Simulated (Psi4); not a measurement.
# B3LYP/6-31G(d) (Cartesian functions) run of C2H3BFN (SMILES FB1C=NC1), part 2 of 2

Psi4 1.11. Earlier steps stand in the parts before.

## (3) The doublet cation, same level

Contents of c2h3bfn.xyz:

```xyz
8
C2H3BFN
F      0.213200    -1.007300     1.918400
B     -0.024100    -0.304800     0.836200
C      0.319000     1.128500     0.345800
N      0.303900     0.728600    -0.881200
C     -0.301700    -0.640600    -0.682300
H      0.656500     2.120900     0.633900
H      0.257100    -1.432700    -1.186200
H     -1.331600    -0.649700    -1.040300
```

Contents of run.py:

```python
import psi4

psi4.set_memory('2200 MB')
psi4.set_num_threads(1)
psi4.core.set_output_file('c2h3bfn.out', False)

with open('c2h3bfn.xyz') as f:
    atoms = ''.join(f.readlines()[2:])
mol = psi4.geometry('1 2\n' + atoms + 'symmetry c1')

options = {'basis': '6-31G*', 'reference': 'uks', 'puream': False, 'e_convergence': 1e-09, 'd_convergence': 1e-08, 'scf_type': 'pk', 'dft_radial_points': 99, 'dft_spherical_points': 590, 'maxiter': 100}
psi4.set_options(options)

E, wfn = psi4.gradient('b3lyp', return_wfn=True)
psi4.oeprop(wfn, 'WIBERG_LOWDIN_INDICES', 'LOWDIN_CHARGES', 'MULLIKEN_CHARGES')
print('gradient / Eh bohr^-1')
print(E.np.round(6))
print(f'energy = {wfn.energy():.10f} Eh')
```

Command:

```
$ python run.py
```

c2h3bfn.out:

```text
gradient() will perform analytic gradient computation.

   => Loading Basis Set <=

    Name: 6-31G*
    Role: ORBITAL
    Keyword: BASIS

         ---------------------------------------------------------
                                   SCF
                              UKS Reference
                        1 Threads,   2098 MiB Core
         ---------------------------------------------------------

  ==> Geometry <==

    Molecular point group: c1
    Full point group: C1

    Geometry (in Angstrom), charge = 1, multiplicity = 2:

       Center              X                  Y                   Z               Mass
    ------------   -----------------  -----------------  -----------------  -----------------
         F            0.103013747853    -0.917252084950     1.528870388008    18.998403162730
         B           -0.134286252147    -0.214752084950     0.446670388008    11.009305360000
         C            0.208813747853     1.218547915050    -0.043729611992    12.000000000000
[... 4 lines of this table left out ...]
         H           -1.441786252147    -0.559652084950    -1.429829611992     1.007825032230

  Running in c1 symmetry.

  Rotational constants: A =      0.41573  B =      0.15326  C =      0.11599 [cm^-1]
  Rotational constants: A =  12463.16154  B =   4594.74998  C =   3477.17968 [MHz]
  Nuclear repulsion =  145.302480494240513

  Charge       = 1
  Multiplicity = 2
  Electrons    = 35
  Nalpha       = 18
  Nbeta        = 17

  ==> Algorithm <==

  SCF Algorithm Type is PK.
  DIIS enabled.
  MOM disabled.
  Fractional occupation disabled.
  Guess Type is SAD.
  Energy threshold   = 1.00e-09
  Density threshold  = 1.00e-08
  Integral threshold = 1.00e-12

  ==> Primary Basis <==

  Basis Set: 6-31G*
    Blend: 6-31G*
    Number of shells: 36
    Number of basis functions: 81
    Number of Cartesian functions: 81
    Spherical Harmonics?: false
    Max angular momentum: 2

  ==> DFT Potential <==

   => LibXC <=

    Version 7.1.2

   => Composite Functional: B3LYP <=

    B3LYP Hyb-GGA Exchange-Correlation Functional

    Deriv               =              1
    GGA                 =           TRUE
    Meta                =          FALSE

    Exchange Hybrid     =           TRUE
    MP2 Hybrid          =          FALSE

   => Exchange Functionals <=

    0.0800   Slater exchange
    0.7200         Becke 88

   => Exact (HF) Exchange <=

    0.2000               HF

   => Correlation Functionals <=

    0.1900   Vosko, Wilk & Nusair (VWN5_RPA)
    0.8100   Lee, Yang & Parr

   => LibXC Density Thresholds  <==

    XC_HYB_GGA_XC_B3LYP:  1.00E-15

   => Molecular Quadrature <=

    Radial Scheme          =       TREUTLER
    Pruning Scheme         =           NONE
    Nuclear Scheme         =       TREUTLER

    Blocking Scheme        =         OCTREE
    BS radius alpha        =              1
    Pruning alpha          =              1
    Radial Points          =             99
    Spherical Points       =            590
    Total Points           =         439971
    Total Blocks           =           3168
    Max Points             =            256
    Max Functions          =             80
    Weights Tolerance      =       1.00E-15

  ==> Integral Setup <==

  Using in-core PK algorithm.
   Calculation information:
      Number of atoms:                   8
      Number of AO shells:              36
      Number of primitives:             87
      Number of atomic orbitals:        81
      Number of basis functions:        81

      Integral cutoff                 1.00e-12
      Number of threads:                 1

  Performing in-core PK
  Using 11032362 doubles for integral storage.
  We computed 212046 shell quartets total.
  Whereas there are 222111 unique shell quartets.

  ==> DiskJK: Disk-Based J/K Matrices <==

    J tasked:                  Yes
    K tasked:                  Yes
    wK tasked:                  No
    Memory [MiB]:              668
    Schwarz Cutoff:          1E-12

  Cached 100.0% of DFT collocation blocks in 0.884 [GiB].

  Minimum eigenvalue in the overlap matrix is 2.2482830328E-03.
  Reciprocal condition number of the overlap matrix is 2.9872881802E-04.
    Using symmetric orthogonalization.

  ==> Pre-Iterations <==

  SCF Guess: Superposition of Atomic Densities via on-the-fly atomic UHF (no occupation information).

   -------------------------
    Irrep   Nso     Nmo
   -------------------------
     A         81      81
   -------------------------
    Total      81      81
   -------------------------

  ==> Iterations <==

                        Total Energy        Delta E     RMS |[F,P]|

   @UKS iter SAD:  -256.99321865884622   -2.56993e+02   0.00000e+00
   @UKS iter   1:  -256.98974530689060    3.47335e-03   6.00750e-03 DIIS/ADIIS
   @UKS iter   2:  -256.95070324120417    3.90421e-02   7.21332e-03 DIIS/ADIIS
   @UKS iter   3:  -257.08892506424445   -1.38222e-01   1.76774e-03 DIIS/ADIIS
   @UKS iter   4:  -257.09679531965298   -7.87026e-03   6.49976e-04 DIIS/ADIIS
   @UKS iter   5:  -257.09798079145315   -1.18547e-03   3.05734e-04 DIIS/ADIIS
   @UKS iter   6:  -257.09827943332709   -2.98642e-04   7.26642e-05 DIIS
   @UKS iter   7:  -257.09831301238631   -3.35791e-05   4.25720e-05 DIIS
   @UKS iter   8:  -257.09833222525037   -1.92129e-05   2.00808e-05 DIIS
   @UKS iter   9:  -257.09834248860409   -1.02634e-05   7.01526e-06 DIIS
   @UKS iter  10:  -257.09834442911659   -1.94051e-06   2.44953e-06 DIIS
   @UKS iter  11:  -257.09834461451265   -1.85396e-07   9.96603e-07 DIIS
   @UKS iter  12:  -257.09834463105733   -1.65447e-08   4.27384e-07 DIIS
   @UKS iter  13:  -257.09834463410118   -3.04385e-09   1.57182e-07 DIIS
   @UKS iter  14:  -257.09834463449300   -3.91822e-10   8.29836e-08 DIIS
   @UKS iter  15:  -257.09834463452353   -3.05249e-11   4.77358e-08 DIIS
   @UKS iter  16:  -257.09834463454735   -2.38174e-11   2.30573e-08 DIIS
   @UKS iter  17:  -257.09834463455280   -5.45697e-12   1.38069e-08 DIIS
   @UKS iter  18:  -257.09834463455456   -1.76215e-12   5.86176e-09 DIIS
  Energy and wave function converged.

  ==> Post-Iterations <==

   Electrons on quadrature grid:
      Nalpha   =   18.0000002741 ; deviation = 2.741e-07
      Nbeta    =   17.0000002514 ; deviation = 2.514e-07
      Ntotal   =   35.0000005254 ; deviation = 5.254e-07

   @Spin Contamination Metric:   8.720142220E-03
   @S^2 Expected:                7.500000000E-01
   @S^2 Observed:                7.587201422E-01
   @S   Expected:                5.000000000E-01
   @S   Observed:                5.000000000E-01

    Orbital Energies [Eh]
    ---------------------

    Alpha Occupied:

       1A    -24.957587     2A    -14.720467     3A    -10.518141
       4A    -10.470721     5A     -7.100183     6A     -1.452376
       7A     -1.273402     8A     -0.966405     9A     -0.877881
      10A     -0.796207    11A     -0.770785    12A     -0.726792
      13A     -0.724468    14A     -0.682392    15A     -0.677556
      16A     -0.606953    17A     -0.595357    18A     -0.579010

    Alpha Virtual:

      19A     -0.344772    20A     -0.215291    21A     -0.139621
      22A     -0.092762    23A     -0.081413    24A     -0.060111
      25A     -0.019132    26A     -0.013921    27A      0.049435
[... 17 lines of this table left out ...]
      79A      3.976093    80A      4.096270    81A      4.641660

    Beta Occupied:

       1A    -24.956866     2A    -14.703069     3A    -10.518160
       4A    -10.468709     5A     -7.097146     6A     -1.450402
       7A     -1.246691     8A     -0.956557     9A     -0.842655
      10A     -0.783987    11A     -0.756098    12A     -0.719332
      13A     -0.711788    14A     -0.678486    15A     -0.674531
      16A     -0.592011    17A     -0.570525

    Beta Virtual:

      18A     -0.454491    19A     -0.330584    20A     -0.209289
      21A     -0.123558    22A     -0.086780    23A     -0.076656
      24A     -0.057123    25A     -0.016745    26A     -0.007781
[... 17 lines of this table left out ...]
      78A      3.567577    79A      3.977500    80A      4.103868
      81A      4.642613

    Final Occupation by Irrep:
              A
    DOCC [    17 ]
    SOCC [     1 ]
    NA   [    18 ]
    NB   [    17 ]

  @UKS Final Energy:  -257.09834463455456

   => Energetics <=

    Nuclear Repulsion Energy =            145.3024804942405126
    One-Electron Energy =                -629.3719670362356737
    Two-Electron Energy =                 253.6932883106194083
    DFT Exchange-Correlation Energy =     -26.7221464031787832
    Empirical Dispersion Energy =           0.0000000000000000
    VV10 Nonlocal Energy =                  0.0000000000000000
    Total Energy =                       -257.0983446345545644

  UHF NO Occupations:
  HONO-2 :   16  A 1.9991598
  HONO-1 :   17  A 1.9968909
  HONO-0 :   18  A 1.0000000
  LUNO+0 :   19  A 0.0031091
  LUNO+1 :   20  A 0.0008402
  LUNO+2 :   21  A 0.0001713
  LUNO+3 :   22  A 0.0001086

Computation Completed

Properties will be evaluated at   0.000000,   0.000000,   0.000000 [a0]

Properties computed using the SCF density matrix

 Multipole Moments:

 ------------------------------------------------------------------------------------
     Multipole            Electronic (a.u.)      Nuclear  (a.u.)        Total (a.u.)
 ------------------------------------------------------------------------------------

 L = 1.  Multiply by 2.5417464519 to convert [e a0] to [Debye]
 Dipole X            :          0.4425819           -0.6714293           -0.2288473
 Dipole Y            :         -0.5666561            1.3570595            0.7904033
 Dipole Z            :          3.6155552           -4.4530754           -0.8375202
 Magnitude           :                                                    1.1741161

 ------------------------------------------------------------------------------------

	total time  =         20 seconds =       0.33 minutes

         ------------------------------------------------------------
                                   SCF GRAD
         ------------------------------------------------------------

  ==> Geometry <==

    Molecular point group: c1
    Full point group: C1

    Geometry (in Angstrom), charge = 1, multiplicity = 2:

       Center              X                  Y                   Z               Mass
    ------------   -----------------  -----------------  -----------------  -----------------
         F            0.103013747853    -0.917252084950     1.528870388008    18.998403162730
         B           -0.134286252147    -0.214752084950     0.446670388008    11.009305360000
         C            0.208813747853     1.218547915050    -0.043729611992    12.000000000000
[... 4 lines of this table left out ...]
         H           -1.441786252147    -0.559652084950    -1.429829611992     1.007825032230

  Nuclear repulsion =  145.302480494240513

  ==> Basis Set <==

  Basis Set: 6-31G*
    Blend: 6-31G*
    Number of shells: 36
    Number of basis functions: 81
    Number of Cartesian functions: 81
    Spherical Harmonics?: false
    Max angular momentum: 2

  ==> DirectJKGrad: Integral-Direct SCF Gradients <==

    Gradient:                    1
    J tasked:                  Yes
    K tasked:                  Yes
    wK tasked:                  No
    Integrals threads:           1
    Schwarz Cutoff:          1E-12

  ==> DFT Potential <==

   => LibXC <=

    Version 7.1.2

   => Composite Functional: B3LYP <=

    B3LYP Hyb-GGA Exchange-Correlation Functional

    Deriv               =              1
    GGA                 =           TRUE
    Meta                =          FALSE

    Exchange Hybrid     =           TRUE
    MP2 Hybrid          =          FALSE

   => Exchange Functionals <=

    0.0800   Slater exchange
    0.7200         Becke 88

   => Exact (HF) Exchange <=

    0.2000               HF

   => Correlation Functionals <=

    0.1900   Vosko, Wilk & Nusair (VWN5_RPA)
    0.8100   Lee, Yang & Parr

   => LibXC Density Thresholds  <==

    XC_HYB_GGA_XC_B3LYP:  1.00E-15

   => Molecular Quadrature <=

    Radial Scheme          =       TREUTLER
    Pruning Scheme         =           NONE
    Nuclear Scheme         =       TREUTLER

    Blocking Scheme        =         OCTREE
    BS radius alpha        =              1
    Pruning alpha          =              1
    Radial Points          =             99
    Spherical Points       =            590
    Total Points           =         439971
    Total Blocks           =           3168
    Max Points             =            256
    Max Functions          =             80
    Weights Tolerance      =       1.00E-15

  -Total Gradient:
     Atom            X                  Y                   Z
    ------   -----------------  -----------------  -----------------
       1        0.008473642844    -0.016011294054     0.017698960361
       2       -0.008627727224     0.026737216995    -0.009995981931
       3       -0.032453146417    -0.064909474039     0.024177883375
[... 4 lines of this table left out ...]
       8        0.003494961380     0.001448075049    -0.000892982630

	total time  =          3 seconds =       0.05 minutes

Properties will be evaluated at   0.000000,   0.000000,   0.000000 [a0]
OEProp: No title given, name of density matrix used for the following properties is 'SCF alpha density'
  Mulliken Charges: (a.u.)
   Center  Symbol    Alpha    Beta     Spin     Total
       1     F     4.55320  4.53952  0.01368 -0.09272
       2     B     2.27784  2.13738  0.14046  0.58478
       3     C     2.96340  2.99554 -0.03213  0.04106
[... 4 lines of this table left out ...]
       8     H     0.35649  0.35888 -0.00239  0.28463

   Total alpha = 18.00000, Total beta = 17.00000, Total charge =  1.00000

  Lowdin Charges: (a.u.)
   Center  Symbol    Alpha    Beta     Spin     Total
       1     F     4.48935  4.47205  0.01729  0.03860
       2     B     2.44349  2.32799  0.11550  0.22853
       3     C     2.98336  2.98028  0.00307  0.03636
[... 4 lines of this table left out ...]
       8     H     0.38593  0.38645 -0.00052  0.22763

  Total alpha = 18.00000, Total beta = 17.00000, Total charge =  1.00000

  Wiberg Bond Indices using Orthogonal Lowdin Orbitals:

  Total Bond Index:
  Irrep: 1 Size: 8 x 8

                 1                   2                   3                   4                   5

    1     0.00000000000000     1.57666369280523     0.04035946543515     0.04064837614393     0.04185542202783
    2     1.57666369280523     0.00000000000000     0.93144844398859     0.27147564396900     0.97118514253482
    3     0.04035946543515     0.93144844398859     0.00000000000000     2.03841311565586     0.12080774362931
[... 4 lines of this table left out ...]
    8     0.00212632719972     0.02527802351831     0.02471841678044     0.01621643149259     0.88898442629726

                 6                   7                   8

    1     0.00107807212122     0.00174490415056     0.00212632719972
    2     0.03037979545963     0.02416038530719     0.02527802351831
    3     0.86310688318727     0.02010844133873     0.02471841678044
[... 4 lines of this table left out ...]
    8     0.00036555933686     0.00695767190587     0.00000000000000

  Alpha Contribution:
  Irrep: 1 Size: 8 x 8

                 1                   2                   3                   4                   5

    1     0.00000000000000     0.78471533284978     0.02156126299549     0.01615239467136     0.02181877525460
    2     0.78471533284978     0.00000000000000     0.50292468065898     0.10122237941959     0.51781673072764
    3     0.02156126299549     0.50292468065898     0.00000000000000     0.99131098513637     0.04822324906322
[... 4 lines of this table left out ...]
    8     0.00110040319553     0.01283762531360     0.01164048169559     0.00827702535329     0.44521702112275

                 6                   7                   8

    1     0.00040494480675     0.00093741363829     0.00110040319553
    2     0.01531954874665     0.01245099390412     0.01283762531360
    3     0.44063868606157     0.00960671086818     0.01164048169559
[... 4 lines of this table left out ...]
    8     0.00011903167174     0.00347697423506     0.00000000000000

  Beta Contribution:
  Irrep: 1 Size: 8 x 8

                 1                   2                   3                   4                   5

    1     0.00000000000000     0.79194835995545     0.01879820243967     0.02449598147257     0.02003664677323
    2     0.79194835995545     0.00000000000000     0.42852376332961     0.17025326454941     0.45336841180718
    3     0.01879820243967     0.42852376332961     0.00000000000000     1.04710213051948     0.07258449456608
[... 4 lines of this table left out ...]
    8     0.00102592400419     0.01244039820471     0.01307793508485     0.00793940613930     0.44376740517452

                 6                   7                   8

    1     0.00067312731447     0.00080749051228     0.00102592400419
    2     0.01506024671297     0.01170939140307     0.01244039820471
    3     0.42246819712570     0.01050173047055     0.01307793508485
[... 4 lines of this table left out ...]
    8     0.00024652766512     0.00348069767080     0.00000000000000

  Atomic Valences:

 #  #
 Irrep: 1
      1:    1.704476259883641
      2:    3.830591127582774
      3:    4.038962510015349
      4:    3.433012902061936
      5:    3.950517190274348
      6:    0.954674461280793
      7:    0.967592393740669
      8:    0.964646856531037
```

Standard output:

```text
gradient / Eh bohr^-1
[[ 0.008474 -0.016011  0.017699]
 [-0.008628  0.026737 -0.009996]
 [-0.032453 -0.064909  0.024178]
 [ 0.012988  0.016104 -0.066325]
 [ 0.015012  0.040966  0.041319]
 [ 0.002767 -0.003603 -0.006394]
 [-0.001654 -0.00073   0.000423]
 [ 0.003495  0.001448 -0.000893]]
energy = -257.0983446346 Eh
```

Run time: 25 s. Hardware: 1 thread of Intel Xeon 6975P-C (Granite Rapids), shared host; peak memory 1.2 GiB.

## (4) Results

The summary covers parts 1 to 2.

Level: B3LYP/6-31G* (Cartesian functions).

| quantity | value |
| --- | --- |
| singlet C2H3BFN: total energy | -257.45521 Eh |
| singlet C2H3BFN: dipole moment | 0.85 D |
| singlet C2H3BFN: HOMO energy | -7.02 eV |
| singlet C2H3BFN: LUMO energy | -1.58 eV |
| singlet C2H3BFN: HOMO–LUMO gap | 5.44 eV |
| singlet C2H3BFN: largest force on an atom | 0.865 eV/Å |
| doublet cation: total energy | -257.09834 Eh |
| doublet cation: HOMO energy (highest over α and β) | -15.52 eV |
| doublet cation: LUMO energy (lowest over α and β) | -12.37 eV |
| doublet cation: ⟨S²⟩ | 0.759 |
| doublet cation: largest force on an atom | 3.933 eV/Å |
| vertical ionisation energy (to the doublet cation) | 9.711 eV |

In words: Removing an electron at fixed nuclei costs 9.71 eV (224 kcal/mol). The largest force (singlet C2H3BFN) is 0.86 eV/Å: the shape isn't a stationary point for this species at this level. The negative HOMO energy of the first species, 7.02 eV, lies 2.69 eV below that difference. Mulliken charges (doublet cation) run from -0.33 on C5 to +0.58 on B2.
